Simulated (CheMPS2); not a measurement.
# DMRG/STO-6G run of CSe (SMILES [C][Se])

Aim: the vertical singlet–triplet gap of CSe at DMRG/STO-6G, from 2 runs. 

The results are computed with CheMPS2 1.8.12.

3 further runs of the same task are left out: 3 set aside as unsound or not needed.

**1. The molecule**

The species is CSe (2 atoms), meant as a singlet with charge 0. SMILES: `[C][Se]`. Geometry: relaxed at PBE0-D4/def2-TZVP.

Bond lengths: C1–Se2 1.671 Å.

**2. A single-point energy at DMRG/STO-6G**

File prepare.py:

```python
from pyscf import ao2mo, cc, dft, gto, mcscf, mp, scf
from pyscf.tools import fcidump

geom = """
C      0.00000000     0.00000000    -0.01610047
Se     0.00000000     0.00000000     3.14219881
"""
mol = gto.M(
    atom=geom,
    basis="sto-6g",
    unit="bohr",
    spin=0,
    verbose=3,
    max_memory=2000,
)
print("nao                            = %d" % (mol.nao))
mf = scf.RHF(mol)
mf.conv_tol = 1e-10
mf.max_cycle = 200
mf.kernel()
if not mf.converged:
    mf = mf.newton().run(mf.mo_coeff, mf.mo_occ)
print("SCF energy                     = %.10f" % (mf.e_tot))
# single-reference ladder for comparison
ref = mf
pt = mp.MP2(ref, frozen=10).run()
mycc = cc.CCSD(ref, frozen=10)
mycc.max_cycle = 150
mycc.kernel()
print(f"MP2 total energy               = {pt.e_tot:.10f}")
if mycc.converged:
    print("CCSD total energy              = %.10f" % (mycc.e_tot))
    print(f"CCSD(T) total energy           = {mycc.e_tot + mycc.ccsd_t():.10f}")
    print(f"T1 diagnostic                  = {mycc.get_t1_diagnostic():.4f}")
# a few density functionals on the same geometry and basis
ks = dft.RKS(mol, xc="m06l").set(conv_tol=1e-9, verbose=3).run()
if ks.converged:
    print("E(M06-L)                       = %.8f" % (ks.e_tot))
ks = dft.RKS(mol, xc="pbe").set(conv_tol=1e-9, verbose=3).run()
if ks.converged:
    print(f"E(PBE)                         = {ks.e_tot:.8f}")
ks = dft.RKS(mol, xc="wb97x").set(conv_tol=1e-9, verbose=3).run()
if ks.converged:
    print("E(wB97X)                       = %.8f" % (ks.e_tot))
ks = dft.RKS(mol, xc="pbe0").set(conv_tol=1e-9, verbose=3).run()
if ks.converged:
    print(f"E(PBE0)                        = {ks.e_tot:.8f}")
# CCSD natural orbitals
occ_no, mo = mcscf.addons.make_natural_orbitals(cc.CCSD(mf, frozen=10).run())
mf.mo_coeff = mo
# FCIDUMP for the DMRG program
cas = mcscf.CASCI(mf, 13, 20)
h1, ecore = cas.get_h1eff()
fcidump.from_integrals("FCIDUMP", h1, cas.get_h2eff(), 13, 20, nuc=ecore, ms=0)
# exact diagonalisation in the same space
ci = mcscf.CASCI(mf, 13, (10, 10))
ci.fix_spin_(ss=0)
ci.fcisolver.conv_tol = 1e-10
ci.fcisolver.max_cycle = 200
ci.kernel()
print(f"E(FCI)                         = {ci.e_tot:.10f}")
```

File chemps2.input:

```
FCIDUMP = FCIDUMP
GROUP = 0
MULTIPLICITY = 1
NELECTRONS = 20
IRREP = 0
EXCITATION = 0
SWEEP_STATES = 75, 150, 150
SWEEP_ENERGY_CONV = 1e-05, 1e-05, 1e-07
SWEEP_MAX_SWEEPS = 2, 4, 6
SWEEP_NOISE_PREFAC = 0.05, 0.005, 0.0
SWEEP_DVDSON_RTOL = 3e-04, 3e-04, 3e-05
NOCC = 0
NACT = 13
NVIR = 0
MOLCAS_FIEDLER = TRUE
PRINT_CORR = TRUE
TMP_FOLDER = .
```

On the command line:

```console
$ python prepare.py && chemps2 --file=chemps2.input
```

What it wrote:

```text
$ python prepare.py
nao                            = 23
converged SCF energy = -2425.33896802438
SCF energy                     = -2425.3389680244
E(RMP2) = -2425.45288369739  E_corr = -0.113915673010365
E(SCS-RMP2) = -2425.44994085102  E_corr = -0.110972826635285
E(CCSD) = -2425.456049129902  E_corr = -0.1170811055199826
MP2 total energy               = -2425.4528836974
CCSD total energy              = -2425.4560491299
CCSD(T) correction = -0.00937058463644953
CCSD(T) total energy           = -2425.4654197145
T1 diagnostic                  = 0.0251
converged SCF energy = -2427.163008432
E(M06-L)                       = -2427.16300843
converged SCF energy = -2426.51434972128
E(PBE)                         = -2426.51434972
converged SCF energy = -2427.01044228633
E(wB97X)                       = -2427.01044229
converged SCF energy = -2426.69543100456
E(PBE0)                        = -2426.69543100
E(CCSD) = -2425.456049129902  E_corr = -0.1170811055199826
CASCI E = -2425.46656143472  E(CI) = -154.289621336886  S^2 = 0.0000000
E(FCI)                         = -2425.4665614347

$ chemps2 --file=chemps2.input

Running chemps2 version 1.8.12 () with the following options:

   FCIDUMP            = FCIDUMP
   GROUP              = c1
   MULTIPLICITY       = 1
   NELECTRONS         = 20
   IRREP              = A
   EXCITATION         = 0
   SWEEP_STATES       = [ 75 ; 150 ; 150 ]
   SWEEP_ENERGY_CONV  = [ 1e-05 ; 1e-05 ; 1e-07 ]
   SWEEP_MAX_SWEEPS   = [ 2 ; 4 ; 6 ]
   SWEEP_NOISE_PREFAC = [ 0.05 ; 0.005 ; 0 ]
   SWEEP_DVDSON_RTOL  = [ 0.0003 ; 0.0003 ; 3e-05 ]
   NOCC               = [ 0 ]
   NACT               = [ 13 ]
   NVIR               = [ 0 ]
   MOLCAS_2RDM        =
   MOLCAS_3RDM        =
   MOLCAS_F4RDM       =
   MOLCAS_FOCK        =
   MOLCAS_FIEDLER     = TRUE
   MOLCAS_MPS         = FALSE
   MOLCAS_STATE_AVG   = FALSE
   PRINT_CORR         = TRUE
   TMP_FOLDER         = .

CheMPS2::Hamiltonian : Reading FCIDUMP file FCIDUMP
CheMPS2::Hamiltonian : Finished reading FCIDUMP file FCIDUMP
   EdmistonRuedenberg::FiedlerGlobal : Cost function at start = 53.6920495353788
   EdmistonRuedenberg::FiedlerGlobal : Cost function at end   = 44.1067588651579
   EdmistonRuedenberg::FiedlerGlobal : Reordering = [ 7, 10, 11, 6, 8, 9, 5, 12, 4, 2, 3, 1, 0 ].

   CheMPS2: a spin-adapted implementation of DMRG for ab initio quantum chemistry

   Stats: nIt(DAVIDSON) = 13
Energy at sites (11, 12) is -2406.51407354656
   Stats: nIt(DAVIDSON) = 23
Energy at sites (10, 11) is -2412.24349157124
   Stats: nIt(DAVIDSON) = 55
Energy at sites (9, 10) is -2418.05901809624
   Stats: nIt(DAVIDSON) = 42
Energy at sites (8, 9) is -2422.5089302522
   Stats: nIt(DAVIDSON) = 27
Energy at sites (7, 8) is -2424.33605688275
   Stats: nIt(DAVIDSON) = 21
Energy at sites (6, 7) is -2424.67323230006
   Stats: nIt(DAVIDSON) = 27
Energy at sites (5, 6) is -2424.99919909538
   Stats: nIt(DAVIDSON) = 20
Energy at sites (4, 5) is -2425.30448559628
   Stats: nIt(DAVIDSON) = 12
Energy at sites (3, 4) is -2425.46654664277
   Stats: nIt(DAVIDSON) = 2
Energy at sites (2, 3) is -2425.46653985678
   Stats: nIt(DAVIDSON) = 1
Energy at sites (1, 2) is -2425.46653985678
******************************************************************
***  Information on left sweep 0 of instruction 0:
***     Elapsed wall time        = 3.11935 seconds
***     Minimum energy           = -2425.46654664277
***     Maximum discarded weight = 0
******************************************************************
   Stats: nIt(DAVIDSON) = 1
Energy at sites (0, 1) is -2425.46653985678
   Stats: nIt(DAVIDSON) = 1
Energy at sites (1, 2) is -2425.46653985678
   Stats: nIt(DAVIDSON) = 1
Energy at sites (2, 3) is -2425.46653985678
   Stats: nIt(DAVIDSON) = 3
Energy at sites (3, 4) is -2425.46654661751
   Stats: nIt(DAVIDSON) = 4
Energy at sites (4, 5) is -2425.46655558888
   Stats: nIt(DAVIDSON) = 2
Energy at sites (5, 6) is -2425.466556404
   Stats: nIt(DAVIDSON) = 2
Energy at sites (6, 7) is -2425.4665564701
   Stats: nIt(DAVIDSON) = 2
Energy at sites (7, 8) is -2425.46655819813
   Stats: nIt(DAVIDSON) = 2
Energy at sites (8, 9) is -2425.46655997923
   Stats: nIt(DAVIDSON) = 1
Energy at sites (9, 10) is -2425.46655997923
   Stats: nIt(DAVIDSON) = 1
Energy at sites (10, 11) is -2425.46655997923
******************************************************************
***  Information on right sweep 0 of instruction 0:
***     Elapsed wall time        = 0.333304 seconds
***     Minimum energy           = -2425.46655997923
***     Maximum discarded weight = 7.77372590993956e-09
***     Energy difference with respect to previous leftright sweep = 2425.46655997923
******************************************************************
[... 11 site updates ...]
******************************************************************
***  Information on left sweep 1 of instruction 0:
***     Elapsed wall time        = 0.282992 seconds
***     Minimum energy           = -2425.46656134765
***     Maximum discarded weight = 4.80758996668257e-08
******************************************************************
[... 11 site updates ...]
******************************************************************
***  Information on right sweep 1 of instruction 0:
***     Elapsed wall time        = 0.221615 seconds
***     Minimum energy           = -2425.46656134332
***     Maximum discarded weight = 3.40713869726322e-08
***     Energy difference with respect to previous leftright sweep = 1.20350614452036e-06
******************************************************************
***  Information on completed instruction 0:
***     The reduced virtual dimension DSU(2)               = 75
***     The total number of reduced MPS variables          = 13980
***     Minimum energy encountered during all instructions = -2425.46656134765
***     Minimum energy encountered during the last sweep   = -2425.46656134332
***     Maximum discarded weight during the last sweep     = 3.40713869726322e-08
******************************************************************
[... 11 site updates ...]
******************************************************************
***  Information on left sweep 0 of instruction 1:
***     Elapsed wall time        = 0.327245 seconds
***     Minimum energy           = -2425.46656140861
***     Maximum discarded weight = 5.23707126210558e-16
******************************************************************
[... 11 site updates ...]
******************************************************************
***  Information on right sweep 0 of instruction 1:
***     Elapsed wall time        = 0.400504 seconds
***     Minimum energy           = -2425.46656142839
***     Maximum discarded weight = 1.50761048356163e-12
***     Energy difference with respect to previous leftright sweep = 2.45639512286289e-07
******************************************************************
***  Information on completed instruction 1:
***     The reduced virtual dimension DSU(2)               = 150
***     The total number of reduced MPS variables          = 39982
***     Minimum energy encountered during all instructions = -2425.46656142839
***     Minimum energy encountered during the last sweep   = -2425.46656142839
***     Maximum discarded weight during the last sweep     = 1.50761048356163e-12
******************************************************************
[... 11 site updates ...]
******************************************************************
***  Information on left sweep 0 of instruction 2:
***     Elapsed wall time        = 0.579254 seconds
***     Minimum energy           = -2425.46656143452
***     Maximum discarded weight = 7.38665896179037e-13
******************************************************************
[... 11 site updates ...]
******************************************************************
***  Information on right sweep 0 of instruction 2:
***     Elapsed wall time        = 0.378439 seconds
***     Minimum energy           = -2425.46656143452
***     Maximum discarded weight = 9.09659287391023e-33
***     Energy difference with respect to previous leftright sweep = 6.14045347901992e-09
******************************************************************
***  Information on completed instruction 2:
***     The reduced virtual dimension DSU(2)               = 150
***     The total number of reduced MPS variables          = 40096
***     Minimum energy encountered during all instructions = -2425.46656143452
***     Minimum energy encountered during the last sweep   = -2425.46656143452
***     Maximum discarded weight during the last sweep     = 9.09659287391023e-33
******************************************************************
********************************************
***  2-RDM and Correlations calculation  ***
********************************************
   N(N-1)                     = 380
   Double trace of DMRG 2-RDM = 380
   Econst + 0.5 * trace(2DM-A * Ham) = -2425.46656143452
   NOON of irrep A = [ 1.99999730310476 , 1.99999730290661 , 1.99999205280609 , 1.99999205226052 , 1.99998069729643 , 1.99750962049139 , 1.97147540141551 , 1.94713410148486 , 1.92210926762309 , 1.92210834580778 , 0.101959768560148 , 0.101959521317022 , 0.035784564925788 ].
   Single-orbital entropies (Hamiltonian index order is used!) = [ 3.52720127873337e-05 , 3.52696956117528e-05 , 0.000114583194435548 , 0.000114579928570397 , 0.000208748876856035 , 0.0161095425235141 , 0.138440817916803 , 0.172010666102901 , 0.285081944081827 , 0.285084158626197 , 0.32823897653854 , 0.328238553649881 , 0.165344089833724 ].
   Idistance(0) = 1.3360626502379
   Idistance(1) = 3.75305384389408
   Idistance(2) = 13.5657236079348
***************************************************
***  Timing information 2-RDM and Correlations  ***
***************************************************
***     Elapsed wall time        = 0.472713 seconds
***************************************************
--------------------------------------------------------
Spin correlation function = 4 * ( < S_i^z S_j^z > - < S_i^z > * < S_j^z > )
Hamiltonian index order is used!

   Columns 1 to 8

    0.000002    0.000000   -0.000000   -0.000000   -0.000000   -0.000000   -0.000000   -0.000000
    0.000000    0.000002   -0.000000   -0.000000   -0.000000   -0.000000   -0.000000   -0.000000
   -0.000000   -0.000000    0.000008   -0.000000    0.000000   -0.000000    0.000000   -0.000000
   -0.000000   -0.000000   -0.000000    0.000008    0.000000   -0.000000    0.000000   -0.000000
   -0.000000   -0.000000    0.000000    0.000000    0.000012   -0.000002   -0.000001   -0.000000
   -0.000000   -0.000000   -0.000000   -0.000000   -0.000002    0.001310   -0.000229   -0.000082
[... 5 lines of this table left out ...]
   -0.000001   -0.000001   -0.000001   -0.000002   -0.000001   -0.000452    0.001944    0.000203
    0.000000    0.000000   -0.000001   -0.000001   -0.000004    0.000171   -0.013416   -0.007472

   Columns 9 to 13

   -0.000000   -0.000000   -0.000001   -0.000001    0.000000
   -0.000000   -0.000000   -0.000001   -0.000001    0.000000
   -0.000002   -0.000001   -0.000002   -0.000001   -0.000001
   -0.000001   -0.000002   -0.000001   -0.000002   -0.000001
   -0.000001   -0.000001   -0.000001   -0.000001   -0.000004
   -0.000131   -0.000131   -0.000452   -0.000452    0.000171
[... 5 lines of this table left out ...]
   -0.021230   -0.004547   -0.010532    0.037824   -0.003203
    0.001717    0.001717   -0.003203   -0.003203    0.023696

--------------------------------------------------------
Spin-flip correlation function = < S_i^+ S_j^- > + < S_i^- S_j^+ >
Hamiltonian index order is used!

   Columns 1 to 8

    0.000002    0.000000   -0.000000   -0.000000   -0.000000   -0.000000   -0.000000   -0.000000
    0.000000    0.000002   -0.000000   -0.000000   -0.000000   -0.000000   -0.000000   -0.000000
   -0.000000   -0.000000    0.000008   -0.000000    0.000000   -0.000000    0.000000   -0.000000
   -0.000000   -0.000000   -0.000000    0.000008    0.000000   -0.000000    0.000000   -0.000000
   -0.000000   -0.000000    0.000000    0.000000    0.000012   -0.000002   -0.000001   -0.000000
   -0.000000   -0.000000   -0.000000   -0.000000   -0.000002    0.001310   -0.000229   -0.000082
[... 5 lines of this table left out ...]
   -0.000001   -0.000001   -0.000001   -0.000002   -0.000001   -0.000452    0.001944    0.000203
    0.000000    0.000000   -0.000001   -0.000001   -0.000004    0.000171   -0.013416   -0.007472

   Columns 9 to 13

   -0.000000   -0.000000   -0.000001   -0.000001    0.000000
   -0.000000   -0.000000   -0.000001   -0.000001    0.000000
   -0.000002   -0.000001   -0.000002   -0.000001   -0.000001
   -0.000001   -0.000002   -0.000001   -0.000002   -0.000001
   -0.000001   -0.000001   -0.000001   -0.000001   -0.000004
   -0.000131   -0.000131   -0.000452   -0.000452    0.000171
[... 5 lines of this table left out ...]
   -0.021230   -0.004547   -0.010532    0.037824   -0.003203
    0.001717    0.001717   -0.003203   -0.003203    0.023696

--------------------------------------------------------
Density correlation function = < n_i n_j > - < n_i > * < n_j >
Hamiltonian index order is used!

   Columns 1 to 8

    0.000003    0.000001    0.000000    0.000000    0.000000    0.000000    0.000000    0.000000
    0.000001    0.000003    0.000000    0.000000    0.000000    0.000000    0.000000    0.000000
    0.000000    0.000000    0.000011    0.000001    0.000002    0.000000    0.000001    0.000000
    0.000000    0.000000    0.000001    0.000011    0.000002    0.000000    0.000001    0.000000
    0.000000    0.000000    0.000002    0.000002    0.000029    0.000002    0.000001    0.000001
    0.000000    0.000000    0.000000    0.000000    0.000002    0.003784    0.000244    0.000161
[... 5 lines of this table left out ...]
   -0.000002   -0.000002   -0.000005   -0.000007   -0.000006   -0.001496   -0.015067   -0.045130
   -0.000001   -0.000001   -0.000006   -0.000006   -0.000028   -0.002222   -0.028341   -0.013989

   Columns 9 to 13

    0.000000    0.000000   -0.000002   -0.000002   -0.000001
    0.000000    0.000000   -0.000002   -0.000002   -0.000001
    0.000002    0.000001   -0.000007   -0.000005   -0.000006
    0.000001    0.000002   -0.000005   -0.000007   -0.000006
    0.000001    0.000001   -0.000006   -0.000006   -0.000028
    0.000512    0.000512   -0.001496   -0.001496   -0.002222
[... 5 lines of this table left out ...]
   -0.087036   -0.054714    0.033199    0.156184    0.014083
   -0.015108   -0.015108    0.014083    0.014083    0.046644

--------------------------------------------------------
Singlet diradical correlation function = < d_i,up d_j,down > + < d_i,down d_j,up > - < d_i,up > * < d_j,down > - < d_i,down > * < d_j,up >
Hamiltonian index order is used!

   Columns 1 to 8

   -0.000000    0.000000    0.000000    0.000000    0.000000    0.000000    0.000000    0.000000
    0.000000   -0.000000    0.000000    0.000000    0.000000    0.000000    0.000000    0.000000
    0.000000    0.000000   -0.000000    0.000000    0.000001    0.000000    0.000000    0.000000
    0.000000    0.000000    0.000000   -0.000000    0.000001    0.000000    0.000000    0.000000
    0.000000    0.000000    0.000001    0.000001   -0.000000    0.000002    0.000001    0.000000
    0.000000    0.000000    0.000000    0.000000    0.000002   -0.000001    0.000230    0.000091
[... 5 lines of this table left out ...]
    0.000001    0.000001    0.000002    0.000003    0.000002    0.000492    0.002466    0.001620
    0.000000    0.000000    0.000003    0.000003    0.000006    0.000414    0.014083    0.007365

   Columns 9 to 13

    0.000000    0.000000    0.000001    0.000001    0.000000
    0.000000    0.000000    0.000001    0.000001    0.000000
    0.000002    0.000001    0.000003    0.000002    0.000003
    0.000001    0.000002    0.000002    0.000003    0.000003
    0.000001    0.000001    0.000002    0.000002    0.000006
    0.000331    0.000331    0.000492    0.000492    0.000414
[... 5 lines of this table left out ...]
    0.021112    0.009922    0.016707   -0.000715    0.006829
    0.004367    0.004367    0.006829    0.006829   -0.000281

--------------------------------------------------------
Two-orbital mutual information = 0.5 * ( s1(i) + s1(j) - s2(i,j) ) * ( 1 - delta(i,j) )
Hamiltonian index order is used!

   Columns 1 to 8

    0           0.000004    0.000002    0.000002    0.000001    0.000002    0.000001    0.000001
    0.000004    0           0.000002    0.000002    0.000001    0.000002    0.000001    0.000001
    0.000002    0.000002    0           0.000002    0.000012    0.000002    0.000003    0.000001
    0.000002    0.000002    0.000002    0           0.000012    0.000002    0.000003    0.000001
    0.000001    0.000001    0.000012    0.000012    0           0.000022    0.000015    0.000003
    0.000002    0.000002    0.000002    0.000002    0.000022    0           0.001052    0.000821
[... 5 lines of this table left out ...]
    0.000003    0.000003    0.000004    0.000007    0.000004    0.001631    0.012221    0.040367
    0.000002    0.000002    0.000011    0.000011    0.000054    0.003523    0.052280    0.023255

   Columns 9 to 13

    0.000001    0.000001    0.000003    0.000003    0.000002
    0.000001    0.000001    0.000003    0.000003    0.000002
    0.000006    0.000002    0.000008    0.000004    0.000011
    0.000002    0.000013    0.000005    0.000007    0.000011
    0.000002    0.000002    0.000004    0.000004    0.000054
    0.000991    0.000991    0.001631    0.001631    0.003523
[... 5 lines of this table left out ...]
    0.099656    0.044671    0.043340    0           0.014292
    0.013931    0.013931    0.014292    0.014292    0

--------------------------------------------------------
```

Run time: 17 s. Hardware: 1 thread of Arm Neoverse V2, shared host; peak memory 0.16 GiB.

[end of part 1 of 2]
